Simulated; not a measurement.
# A Ge vacancy in chalcopyrite ZnGeP2, 63 atoms, charge −4, part 2 of 2

PAW.

## Step 5: Single point with HSE06

Contents of in.yaml:

```yaml
crystal:
  lattice:
    - [10.848265, -0.000089, -0.000031]
    - [-0.000089, 10.848265, -0.000031]
    - [-0.000030, -0.000030, 10.708528]
  atoms:
    - { symbol: Zn, position: [0.999919, 0.999800, 0.000022] }
    - { symbol: Zn, position: [0.986520, 0.492812, 0.012929] }
    - { symbol: Zn, position: [0.503617, 0.001242, 0.998801] }
    - { symbol: Zn, position: [0.513796, 0.511156, 0.006378] }
    - { symbol: Zn, position: [0.994086, 0.261315, 0.245244] }
    - { symbol: Zn, position: [0.987606, 0.738051, 0.254864] }
    - { symbol: Zn, position: [0.500553, 0.248013, 0.245425] }
    - { symbol: Zn, position: [0.501411, 0.755557, 0.230462] }
    - { symbol: Zn, position: [0.251660, 0.999113, 0.750194] }
    - { symbol: Zn, position: [0.252737, 0.488615, 0.752210] }
    - { symbol: Zn, position: [0.752404, 0.995933, 0.748050] }
    - { symbol: Zn, position: [0.750454, 0.495978, 0.748254] }
    - { symbol: Zn, position: [0.257811, 0.257235, 0.507632] }
    - { symbol: Zn, position: [0.249520, 0.747476, 0.500571] }
    - { symbol: Zn, position: [0.752222, 0.248344, 0.505297] }
    - { symbol: Zn, position: [0.766896, 0.745369, 0.488607] }
    - { symbol: Ge, position: [0.003739, 0.999766, 0.499553] }
    - { symbol: Ge, position: [0.997564, 0.509509, 0.490085] }
    - { symbol: Ge, position: [0.504615, 0.999980, 0.496827] }
    - { symbol: Ge, position: [0.245964, 0.999167, 0.250912] }
    - { symbol: Ge, position: [0.253250, 0.501013, 0.248655] }
    - { symbol: Ge, position: [0.752028, 0.001063, 0.249200] }
    - { symbol: Ge, position: [0.567859, 0.552378, 0.425019] }
    - { symbol: Ge, position: [0.251312, 0.250093, 0.002040] }
    - { symbol: Ge, position: [0.251830, 0.746767, 0.996842] }
    - { symbol: Ge, position: [0.763880, 0.258652, 0.007506] }
    - { symbol: Ge, position: [0.741991, 0.745531, 0.002980] }
    - { symbol: Ge, position: [0.002498, 0.248897, 0.749684] }
    - { symbol: Ge, position: [0.002629, 0.745867, 0.748404] }
    - { symbol: Ge, position: [0.495769, 0.254017, 0.751108] }
    - { symbol: Ge, position: [0.502586, 0.748049, 0.744088] }
    - { symbol: P, position: [0.122762, 0.127791, 0.126897] }
    - { symbol: P, position: [0.124950, 0.623341, 0.123041] }
    - { symbol: P, position: [0.630739, 0.126563, 0.121372] }
    - { symbol: P, position: [0.642851, 0.620689, 0.141898] }
    - { symbol: P, position: [0.128428, 0.125724, 0.622836] }
    - { symbol: P, position: [0.128148, 0.618587, 0.626879] }
    - { symbol: P, position: [0.623213, 0.122415, 0.629167] }
    - { symbol: P, position: [0.632456, 0.628190, 0.620145] }
    - { symbol: P, position: [0.378513, 0.377858, 0.121631] }
    - { symbol: P, position: [0.369283, 0.881329, 0.118632] }
    - { symbol: P, position: [0.851750, 0.391111, 0.149337] }
    - { symbol: P, position: [0.873219, 0.873068, 0.122964] }
    - { symbol: P, position: [0.373089, 0.122714, 0.374613] }
    - { symbol: P, position: [0.377502, 0.633378, 0.365428] }
    - { symbol: P, position: [0.878101, 0.125002, 0.375782] }
    - { symbol: P, position: [0.857111, 0.597534, 0.354530] }
    - { symbol: P, position: [0.129050, 0.376687, 0.376205] }
    - { symbol: P, position: [0.120641, 0.869169, 0.371938] }
    - { symbol: P, position: [0.592940, 0.351389, 0.408187] }
    - { symbol: P, position: [0.626976, 0.872794, 0.370641] }
    - { symbol: P, position: [0.120252, 0.373899, 0.882206] }
    - { symbol: P, position: [0.125146, 0.871888, 0.874139] }
    - { symbol: P, position: [0.627534, 0.371790, 0.878134] }
    - { symbol: P, position: [0.625053, 0.873283, 0.871669] }
    - { symbol: P, position: [0.388793, 0.381101, 0.622981] }
    - { symbol: P, position: [0.377234, 0.874952, 0.621350] }
    - { symbol: P, position: [0.882006, 0.375984, 0.622499] }
    - { symbol: P, position: [0.879552, 0.872761, 0.621776] }
    - { symbol: P, position: [0.375955, 0.124339, 0.876953] }
    - { symbol: P, position: [0.378263, 0.622834, 0.872043] }
    - { symbol: P, position: [0.875268, 0.124036, 0.872157] }
    - { symbol: P, position: [0.873771, 0.625446, 0.875358] }
  symmetry: { detect: false }
kpoints:
  mp_grid: { grid: [1, 1, 1], shift: [0.25, 0.25, 0.25] }
hamiltonian:
  xc: hse06
total_charge: -4
scf:
  occupations: { method: fermi_dirac, width: 0.01 }
output:
  forces: true
  eigenvalues: true
  populations: true
  charged_corrections: { epsilon: 11 }
  eigenstates: { kpoints: [[0.25, 0.25, 0.25]], e_range: [-6.0, 6.0], localisation: true }
```

The run is started by

```console
dft run in.yaml --threads 8 --pin off --max-ram 118750MiB --runs-dir r --events-out ev --progress --plain --backend cuda --devices 0, --max-vram 170GiB
```

The log of this run was not kept. Its report gave:

```
                   item             value
            plane waves             24611
               k points                 1
                  bands               346
              electrons               566
         SCF iterations                28
   outer exchange loops                 2
       free energy (eV)      -141718.2262
E at zero smearing (eV)      -141718.2262
      Fermi energy (eV)             7.872
   largest force (eV/Å)  0.689 on atom 23
     monopole term (eV)             2.751
```

Wall time 22 s (1 × NVIDIA GB200 with 8 threads of Arm Neoverse-V2, shared host); peak host memory 4.1 GiB.

At the single k point (¼, ¼, ¼) the filled levels end at 7.531 eV and the empty ones begin at 8.212 eV, a spacing of 0.68 eV.

Frontier states and how far they spread:

```
level (eV)  spin  filling  atoms sharing it  main element  its share  largest atom
     -0.43  both     2.00              10.4             P       0.74    P35 (0.21)
      0.00  both     2.00              10.8             P       0.68    P56 (0.23)
      0.68  both     0.00              10.9             P       0.62    P50 (0.24)
```

## Step 6: Summary of results

The summary covers parts 1 to 2.

```
                   level         time  top filled to lowest empty (eV)
      PBEsol, relaxation  4.3 s (GPU)                             1.05
                   HSE06   21 s (GPU)                             1.77
HSE06, at the band's top   22 s (GPU)                             0.68
```

```
                   quantity                             value
                 relaxation  5 recorded steps, 1.91 eV gained
              largest shift                      0.50 Å (P39)
barrier forwards, backwards                     1.97, 1.97 eV
                       jump                      Ge by 3.74 Å
            band iterations                                27
    top less start by HSE06                           2.36 eV
```

**What this shows.** The relaxation lowers the energy by 1.91 eV; the largest shift is 0.50 Å (P39). The PBEsol barrier is 1.97 eV forwards and 1.97 eV back, about 76 times kT at 300 K, without charge corrections. The cell's size and k points aren't converged for it. The top is a first-order saddle. On the same two geometries HSE06 gives 2.36 eV. At the same k points, PBEsol gives a spacing 0.73 eV smaller than the 1.77 eV of HSE06. In a defect cell this spacing can involve defect levels, so it need not be the gap. Spin–orbit coupling is left out, which matters for the band edges of the heavier elements here.
